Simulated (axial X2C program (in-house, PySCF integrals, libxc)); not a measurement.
# ZnNa: from the state search to constants

Aim: find the lowest determinant of ZnNa, scan the bond at several levels and fit the constants, once spin-free and once with spin–orbit coupling.

Program: an in-house X2C program for linear molecules on PySCF integrals. Level of theory: all-electron X2C, Zn dyall-cv3z, Na dyall-cv3z. These are calculated values, not measurements.

### Step 1. Input

task.json reads:

```json
{
 "zs": [
  30,
  11
 ],
 "q": 0,
 "bas": [
  "dyall-cv3z",
  "dyall-cv3z"
 ],
 "levels": [
  "PBE0",
  "HF",
  "PBE"
 ],
 "cc": true,
 "r0": 2.73,
 "thr": -1.0,
 "nmax": 90,
 "npts": 10,
 "nst": 2,
 "ntry": 6
}
```

Keys: zs atomic numbers; q charge; bas basis sets; levels methods (HF also brings MP2); cc coupled cluster on or off; r0 starting distance in Å; thr threshold in hartree for freezing inner shells (an s shell follows its p shell); nmax most natural virtual spinors; npts points asked for on the curve; nst determinants followed; ntry starts of the search.

Run with:

```bash
$ python so2c.py task.json out
```

Spin-free means the one-electron spin-free X2C Hamiltonian; two-component (2c) means X2C with spin–orbit coupling and atomic mean-field two-electron Coulomb and Gaunt terms. Basis: Zn dyall-cv3z contracted to [9s10p6d3f2g], Na dyall-cv3z contracted to [9s8p5d2f]; Gaussian nuclei, density fitting. Masses: Zn 63.929 u, Na 22.990 u.

Notation: σ, π±, δ± give the projection m of an orbital's angular momentum (0, ±1, ±2), α and β its spin, Λ and M_S the sums; ω is the projection of a spinor's total angular momentum and Ω the sum. Logs are in hartree.

After this run come: PBE0, spin-free; HF, spin-free; PBE, spin-free; MP2 and beyond, spin-free; A higher determinant, spin-free; PBE0, 2c; HF, 2c; PBE, 2c; MP2 and beyond, 2c; A higher determinant, 2c.

What does the calculation give? Wanted: for each run, Hamiltonian; Re; ωe; De; μ.

**Answer**, as computed:

Lowest determinant found, spin-free: M_S = 1/2, Λ = 0 (beyond closed shells: σα).

Lowest determinant found, 2c: Ω = 1/2 (unpaired: ω = 1/2).

| Hamiltonian | level | Re (Å) | ωe (cm⁻¹) | De (eV) | μ (D) |
| --- | --- | --- | --- | --- | --- |
| spin-free | PBE0 | 3.308 | 78.5 | 0.117 | 0.58 |
| spin-free | PBE | 3.248 | 87.8 | 0.149 | 0.67 |
| 2c | PBE0 | 3.309 | 78.4 | 0.116 | 0.58 |
| 2c | PBE | 3.248 | 87.7 | 0.149 | 0.67 |

Dipoles are positive if Na is the positive end. No constants: spin-free HF (the lowest point is the long end of the scan); spin-free MP2 (the lowest point is the long end of the scan); spin-free CCSD (the lowest point is the long end of the scan); spin-free CCSD(T) (the lowest point is the long end of the scan); 2c HF (the lowest point is the long end of the scan); 2c MP2 (the lowest point is the long end of the scan); 2c CCSD (the lowest point is the long end of the scan); 2c CCSD(T) (the lowest point is the long end of the scan).

What this shows: At PBE0, going from spin-free to two-component changes Re by +1 mÅ, ωe by -0.1 % and De by 0.00 eV, which is small (part of it comes from the scalar share of the two-electron terms).

De refers to Zn + Na. The state is a single determinant with fixed occupations, the lowest that a limited PBE0 search found. De is counted from the lowest determinant-based energies of the atoms at the same level, without counterpoise correction. Density functionals use the spin component along the axis (collinear).

Cost: 13 timed runs behind this (inputs of 2 atoms) took 2.2 to 66 s of wall time each (median 5 s), on one thread of Intel Xeon Platinum 8259CL (Skylake/Cascade Lake). The hosts were shared with other jobs, which can slow a run.
